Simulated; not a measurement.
# BrClGeH2: search for lower mean-field states in Python

The task is a search for lower mean-field states, for BrClGeH2.

Program: the Python package of the program. Level of theory: PBE/def2-SVP. These are calculated values, not measurements.

## Step 1: The structure

Bond lengths: Cl1–Ge2 2.123 Å, Ge2–Br3 2.298 Å, Ge2–H4 1.526 Å, Ge2–H5 1.555 Å. Angles: Cl1–Ge2–Br3 107.9°, Cl1–Ge2–H4 112.5°, Cl1–Ge2–H5 111.1°, Br3–Ge2–H4 107.8°, Br3–Ge2–H5 109.8°, H4–Ge2–H5 107.6°.

No structure file is read: the coordinates are typed or built in the script.

## Step 2: The code

states.py reads:

```python
# -*- coding: utf-8 -*-
import dft as az
from ase import Atoms
import numpy as np


def main():
    atoms = Atoms(['Cl', 'Ge', 'Br', 'H', 'H'], positions=[
        (-1.7175, 0.4061, 1.0602),
        (-0.0229, 0.0303, -0.1621),
        (1.6066, -0.91, 1.1574),
        (-0.3248, -0.9452, -1.2964),
        (0.5084, 1.3452, -0.8005),
    ])
    brclgeh2 = az.Crystal.molecule_from_ase(atoms)
    symbols = [site.symbol for site in brclgeh2.cartesian_sites]

    start = np.array([site.position_ang for site in brclgeh2.cartesian_sites])
    for factor in [1.0, 1.3]:
        xyz = (start - start.mean(axis=0)) * factor
        scaled = az.Crystal.molecule()
        for symbol, place in zip(symbols, xyz):
            scaled = scaled.atom(symbol, place.tolist())
        model = (
            scaled.calculation()
            .basis(gaussian='def2-SVP')
            .functional('PBE')
            .spin('collinear')
        )
        for search in ('off', 'standard'):
            try:
                r = model.scf(lower_state_search=search).run().report
            except az.DftError as error:
                print(f'x{factor} search {search}: {type(error).__name__}')
                continue
            state = r['mean_field']['state']
            print(f'all distances x{factor}, search {search:8s} E = {r["free_energy_ev"]:.5f} eV  <S^2> = {abs(state["spin_squared"]):.3f}  other states met: {len(r["mean_field"]["others"])}')


if __name__ == '__main__':
    main()
```

## Step 3: The calls as engine input

The engine receives this input (first run):

```yaml
crystal:
  periodic: [false, false, false]
  atoms:
    - { symbol: Cl, position_ang: [-1.72746, 0.42082, 1.06848] }
    - { symbol: Ge, position_ang: [-0.032860000000000014, 0.04502000000000002, -0.15381999999999998] }
    - { symbol: Br, position_ang: [1.59664, -0.89528, 1.16568] }
    - { symbol: H, position_ang: [-0.33476, -0.93048, -1.28812] }
    - { symbol: H, position_ang: [0.49843999999999994, 1.35992, -0.7922199999999999] }
basis:
  gaussian:
    orbitals: def2-SVP
hamiltonian:
  xc: pbe
magnetization:
  spin_polarized: true
scf:
  lower_state_search: "off"
```

## Step 4: The run

Command:

```sh
$ python states.py
```

What it wrote:

```text
all distances x1.0, search off      E = -139077.97478 eV  <S^2> = 0.000  other states met: 0
all distances x1.0, search standard E = -139077.97478 eV  <S^2> = 0.000  other states met: 0
all distances x1.3, search off      E = -139073.70436 eV  <S^2> = 0.000  other states met: 0
all distances x1.3, search standard E = -139073.70436 eV  <S^2> = 0.000  other states met: 6
```

It took 18 s on 1 thread of Arm Neoverse V1, shared host; peak memory 0.23 GiB.

## Step 5: Inputs of later runs

The engine's inputs for the other runs:

Run 2, against run 1:

```diff
@@ -17 +17 @@
-  lower_state_search: "off"
+  lower_state_search: standard
```

Run 3, against run 1:

```diff
@@ -4,5 +4,5 @@
-    - { symbol: Cl, position_ang: [-1.72746, 0.42082, 1.06848] }
-    - { symbol: Ge, position_ang: [-0.032860000000000014, 0.04502000000000002, -0.15381999999999998] }
-    - { symbol: Br, position_ang: [1.59664, -0.89528, 1.16568] }
-    - { symbol: H, position_ang: [-0.33476, -0.93048, -1.28812] }
-    - { symbol: H, position_ang: [0.49843999999999994, 1.35992, -0.7922199999999999] }
+    - { symbol: Cl, position_ang: [-2.245698, 0.547066, 1.3890240000000003] }
+    - { symbol: Ge, position_ang: [-0.04271800000000002, 0.05852600000000002, -0.19996599999999998] }
+    - { symbol: Br, position_ang: [2.075632, -1.163864, 1.515384] }
+    - { symbol: H, position_ang: [-0.435188, -1.209624, -1.674556] }
+    - { symbol: H, position_ang: [0.647972, 1.7678960000000001, -1.0298859999999999] }
```

Run 4, against run 1:

```diff
@@ -4,5 +4,5 @@
-    - { symbol: Cl, position_ang: [-1.72746, 0.42082, 1.06848] }
-    - { symbol: Ge, position_ang: [-0.032860000000000014, 0.04502000000000002, -0.15381999999999998] }
-    - { symbol: Br, position_ang: [1.59664, -0.89528, 1.16568] }
-    - { symbol: H, position_ang: [-0.33476, -0.93048, -1.28812] }
-    - { symbol: H, position_ang: [0.49843999999999994, 1.35992, -0.7922199999999999] }
+    - { symbol: Cl, position_ang: [-2.245698, 0.547066, 1.3890240000000003] }
+    - { symbol: Ge, position_ang: [-0.04271800000000002, 0.05852600000000002, -0.19996599999999998] }
+    - { symbol: Br, position_ang: [2.075632, -1.163864, 1.515384] }
+    - { symbol: H, position_ang: [-0.435188, -1.209624, -1.674556] }
+    - { symbol: H, position_ang: [0.647972, 1.7678960000000001, -1.0298859999999999] }
@@ -17 +17 @@
-  lower_state_search: "off"
+  lower_state_search: standard
```

Lines on the test bed's own set-up are left out of the output.

A comment line of the script is reworded here; the code is as run.

## Step 6: What each run gave

One row for each of the 4 runs:

| run | search | energy from run 1 (eV) | SCF cycles | CPU time (s) |
| --- | --- | --- | --- | --- |
| 1 | off | 0.0000 | 17 | 2.1 |
| 2 | standard | 0.0000 | 15 | 3.5 |
| 3 | off | 4.2704 | 11 | 2.3 |
| 4 | standard | 4.2704 | 60 | 9.3 |

## Step 7: Summary of results

| quantity | value |
| --- | --- |
| lower state found by the search | none |
| runs compared | 4 |

**Reading.** The search finds no state below that of the single start. The dearest, run 4, took some 4.4 times as long as run 1. Caveats:
- The count of other states can hold repeated and symmetry-equivalent ends of the search; scaling all distances is a test, and for more than two atoms no physical path.
- The structure is a rough, unrelaxed start.
